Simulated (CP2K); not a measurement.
**PM6 run of C2H6Se (dimethyl selenide)**

Aim: the energy change on altering one bond length of C2H6Se (dimethyl selenide) at PM6, from 2 runs. 

The results are computed with CP2K 2026.2.

5 further runs of the same task are left out: 2 that didn't finish, 3 set aside as unsound or not needed.

**1. The structure to begin with**

The species is C2H6Se (9 atoms), meant as a singlet with charge 0. As SMILES, `C[Se]C`. The shape comes from GFN2-xTB, which is rough for such elements, and wasn't checked as a minimum.

Bond lengths: Se1–C2 1.952 Å, Se1–C6 1.952 Å, C2–H3 1.087 Å, C2–H4 1.088 Å, C2–H5 1.086 Å, C6–H7 1.088 Å, C6–H8 1.087 Å, C6–H9 1.086 Å. Some angles: C2–Se1–C6 96.8°, Se1–C2–H3 109.2°, Se1–C2–H4 109.2°, Se1–C2–H5 107.7°, Se1–C6–H7 109.3°, Se1–C6–H8 109.1°, Se1–C6–H9 107.5°, H3–C2–H4 110.6°, H3–C2–H5 110.0°, H4–C2–H5 110.1°.

**2. Energy and gradient at PM6**

run.inp

```
&GLOBAL
  PROJECT_NAME run
  RUN_TYPE ENERGY_FORCE
  PRINT_LEVEL MEDIUM
&END GLOBAL

&FORCE_EVAL
  METHOD QS
  &DFT
    &QS
      METHOD PM6
      EPS_DEFAULT 1.0E-10
      &SE
        &COULOMB
          CUTOFF [angstrom] 50
          RC_RANGE [angstrom] 0
        &END COULOMB
        &EXCHANGE
          CUTOFF [angstrom] 50
          RC_RANGE [angstrom] 0
        &END EXCHANGE
      &END SE
    &END QS
    &POISSON
      PERIODIC NONE
      POISSON_SOLVER ANALYTIC
    &END POISSON
    &SCF
      SCF_GUESS ATOMIC
      EPS_SCF 1.0E-06
      MAX_SCF 100
      ADDED_MOS 2
      &DIAGONALIZATION
        ALGORITHM STANDARD
      &END DIAGONALIZATION
      &MIXING
        METHOD DIRECT_P_MIXING
        ALPHA 0.4
      &END MIXING
    &END SCF
    &PRINT
      &MOMENTS
        PERIODIC F
        REFERENCE COM
        MAX_MOMENT 1
      &END MOMENTS
      &MO ON
        ENERGIES T
        OCCUPATION_NUMBERS T
        NDIGITS 6
        &EACH
          QS_SCF 0
        &END EACH
        ADD_LAST NUMERIC
      &END MO
      &HIRSHFELD OFF
      &END HIRSHFELD
    &END PRINT
  &END DFT
  &SUBSYS
    &CELL
      ABC 12.8 9.8 9.9
      PERIODIC NONE
    &END CELL
    &COORD
      Se    -0.000170    -0.000900    -1.301860
      C      1.460270    -0.014980    -0.006060
      H      1.395910    -0.918220     0.596060
      H      1.389050     0.869340     0.623050
      H      2.394000    -0.003240    -0.560630
      C     -1.460380     0.015350    -0.006030
      H     -1.399280     0.920840     0.593370
      H     -1.386750    -0.867120     0.625100
      H     -2.392660    -0.001060    -0.563000
    &END COORD
    &TOPOLOGY
      &CENTER_COORDINATES
      &END CENTER_COORDINATES
    &END TOPOLOGY
  &END SUBSYS
  &PRINT
    &FORCES ON
    &END FORCES
  &END PRINT
&END FORCE_EVAL
```

Command:

```sh
$ OMP_NUM_THREADS=1 cp2k.psmp -i run.inp -o run.out
```

The program printed:

```text
CP2K| version string:                                       CP2K version 2026.2
[...]
 GLOBAL| Method name                                                        CP2K
[...]
 GLOBAL| Run type                                                   ENERGY_FORCE
[...]
                             - Atoms:                                          9
[...]
                             - Spherical basis functions:                     18
[...]
 Number of electrons:                                                         20
[...]
     1 P_Mix/Diag. 0.40E+00    0.0     0.71070544       -12.1941163767 -1.22E+01
[...]
    14 DIIS/Diag.  0.19E-06    0.0     0.00000093       -17.1962406679 -2.09E-11
  *** SCF run converged in    14 steps ***
  Core-core repulsion energy [eV]:                            944.04526861633155
  Core Hamiltonian energy [eV]:                              -723.46931281437844
  Two-electron integral energy [eV]:                        -1377.01892300934924
  Electronic energy [eV]:                                   -1411.97877431905295
  Total energy [eV]:                                         -467.93350570272139
  Atomic reference energy [eV]:                               467.89106582675026
  Heat of formation [kcal/mol]:                                -0.97868686735411
[...]
 SE_DIPOLE| Moment [Debye]         -0.00000547       0.00043932      -1.23217353
 SE_DIPOLE| Derivative [a.u.]       0.00000000       0.00000000       0.00000000
 ENERGY| Total FORCE_EVAL ( QS ) energy [hartree]            -17.196240667855779
 FORCES| Atomic forces [hartree/bohr]
 FORCES|   Atom     x               y               z               |f|
 FORCES|      1  1.66662943E-04  7.60242172E-05 -9.94864016E-03   9.95032649E-03
 FORCES|      2 -1.00472382E-02  9.11933489E-05 -4.32015586E-03   1.09370498E-02
 FORCES|      3  4.33850658E-03 -1.44751830E-03  4.44480574E-03   6.37763645E-03
 FORCES|      4  4.38949532E-03  1.28863818E-03  4.43638999E-03   6.37258297E-03
 FORCES|      5  5.06265623E-03  3.07749741E-05  3.96593503E-04   5.07825970E-03
 FORCES|      6  1.00577410E-02 -5.75466494E-05 -4.45545265E-03   1.10005693E-02
 FORCES|      7 -4.31867874E-03  1.33283690E-03  4.33512413E-03   6.26264652E-03
 FORCES|      8 -4.47206279E-03 -1.30534574E-03  4.57510031E-03   6.52953413E-03
 FORCES|      9 -5.17708239E-03 -9.05693478E-06  5.36235006E-04   5.20478742E-03
 FORCES| Sum     8.32667268E-17 -1.80411242E-16 -6.10622664E-16
 FORCES| Total atomic force                                       6.42138304E-16
[...]
```

Run time: 0.43 s. Hardware: 1 thread of Arm Neoverse N1, shared host; peak memory 0.14 GiB.

**3. The distorted shape at the same level**

calc.inp

```
&global
   project_name calc
   run_type ENERGY_FORCE
   print_level MEDIUM
&end global

&force_eval
   method QS
   &dft
      &qs
         method PM6
         eps_default 1.0E-10
         &se
            &coulomb
               cutoff [angstrom] 50
               rc_range [angstrom] 0
            &end coulomb
            &exchange
               cutoff [angstrom] 50
               rc_range [angstrom] 0
            &end exchange
         &end se
      &end qs
      &poisson
         periodic NONE
         poisson_solver ANALYTIC
      &end poisson
      # SCF settings
      &scf
         scf_guess ATOMIC
         eps_scf 1.0E-06
         max_scf 100
         added_mos 2
         &diagonalization
            algorithm STANDARD
         &end diagonalization
         &mixing
            method DIRECT_P_MIXING
            alpha 0.4
         &end mixing
      &end scf
      # extra output
      &print
         &moments
            periodic F
            reference COM
            max_moment 1
         &end moments
         &mo ON
            energies T
            occupation_numbers T
            ndigits 6
            &each
               qs_scf 0
            &end each
            add_last NUMERIC
         &end mo
         &hirshfeld OFF
         &end hirshfeld
      &end print
   &end dft
   &subsys
      # box in angstrom
      &cell
         abc 13.1 9.8 10.2
         periodic NONE
      &end cell
      &coord
         Se     0.291861    -0.004150    -1.561016
         C      1.752301    -0.018230    -0.265216
         H      1.687941    -0.921470     0.336904
         H      1.681081     0.866090     0.363894
         H      2.686031    -0.006490    -0.819786
         C     -1.460380     0.015350    -0.006030
         H     -1.399280     0.920840     0.593370
         H     -1.386750    -0.867120     0.625100
         H     -2.392660    -0.001060    -0.563000
      &end coord
      &topology
         &center_coordinates
         &end center_coordinates
      &end topology
   &end subsys
   # extra output
   &print
      &forces ON
      &end forces
   &end print
&end force_eval
```

Command:

```sh
$ OMP_NUM_THREADS=1 cp2k.psmp calc.inp > calc.out
```

The program printed:

```text
CP2K| version string:                                       CP2K version 2026.2
[...]
 GLOBAL| Method name                                                        CP2K
[...]
 GLOBAL| Run type                                                   ENERGY_FORCE
[...]
                             - Atoms:                                          9
[...]
                             - Spherical basis functions:                     18
[...]
 Number of electrons:                                                         20
[...]
     1 P_Mix/Diag. 0.40E+00    0.0     0.70341888       -12.2712825644 -1.23E+01
[...]
    14 DIIS/Diag.  0.31E-06    0.0     0.00000090       -17.1597434374 -3.77E-11
  *** SCF run converged in    14 steps ***
  Core-core repulsion energy [eV]:                            905.35094067865703
  Core Hamiltonian energy [eV]:                              -718.65661496995529
  Two-electron integral energy [eV]:                        -1307.26938252933724
  Electronic energy [eV]:                                   -1372.29130623462379
  Total energy [eV]:                                         -466.94036555596688
  Atomic reference energy [eV]:                               467.89106582675026
  Heat of formation [kcal/mol]:                                21.92367080520790
[...]
 SE_DIPOLE| Moment [Debye]          0.46332588      -0.00639651      -1.69537116
 SE_DIPOLE| Derivative [a.u.]       0.00000000       0.00000000       0.00000000
 ENERGY| Total FORCE_EVAL ( QS ) energy [hartree]            -17.159743437432738
 FORCES| Atomic forces [hartree/bohr]
 FORCES|   Atom     x               y               z               |f|
 FORCES|      1 -6.05423493E-02  7.62712486E-04  4.94484072E-02   7.81735426E-02
 FORCES|      2 -1.50587703E-02  1.06112415E-04 -5.95517156E-03   1.61938843E-02
 FORCES|      3  4.27068042E-03 -1.54961600E-03  4.35270890E-03   6.29174822E-03
 FORCES|      4  4.30531166E-03  1.39431898E-03  4.33027225E-03   6.26347281E-03
 FORCES|      5  5.41845968E-03  3.83175740E-05  3.60007058E-04   5.43054129E-03
 FORCES|      6  4.08748544E-02 -5.10040627E-04 -3.38125839E-02   5.30500207E-02
 FORCES|      7  6.68970016E-03 -1.60557542E-03 -6.60266955E-03   9.53547093E-03
 FORCES|      8  6.54977816E-03  1.40773150E-03 -6.50752678E-03   9.33965773E-03
 FORCES|      9  7.49233515E-03 -4.39609069E-05 -5.61344361E-03   9.36203865E-03
 FORCES| Sum    -5.27355937E-16 -2.21177243E-17 -2.77555756E-17
 FORCES| Total atomic force                                       5.28548815E-16
[...]
```

It took 0.42 s on 1 thread of Arm Neoverse N1, shared host; peak memory 0.14 GiB.

**4. Outcome**

Level: PM6.

| quantity | value |
| --- | --- |
| first shape: total energy | -17.19624 Eh |
| first shape: dipole moment | 1.23 D |
| first shape: HOMO energy | -8.23 eV |
| first shape: LUMO energy | 0.35 eV |
| first shape: HOMO–LUMO gap | 8.59 eV |
| first shape: heat of formation at this unrelaxed shape | -1.0 kcal/mol |
| first shape: largest force on an atom | 0.566 eV/Å |
| distorted shape: total energy | -17.15974 Eh |
| distorted shape: dipole moment | 1.76 D |
| distorted shape: HOMO energy | -8.29 eV |
| distorted shape: LUMO energy | -0.60 eV |
| distorted shape: HOMO–LUMO gap | 7.69 eV |
| distorted shape: heat of formation at this unrelaxed shape | 21.9 kcal/mol |
| distorted shape: largest force on an atom | 4.020 eV/Å |
| energy change with the Se1–C6 bond stretched from 1.952 to 2.343 Å | 0.993 eV |

With the Se1–C6 bond stretched from 1.952 to 2.343 Å the energy rises by 0.99 eV (95.8 kJ/mol). The first shape isn't relaxed at this level, so the change isn't measured from a minimum. The largest force (first shape) is 0.57 eV/Å: the shape isn't a stationary point for this species at this level.
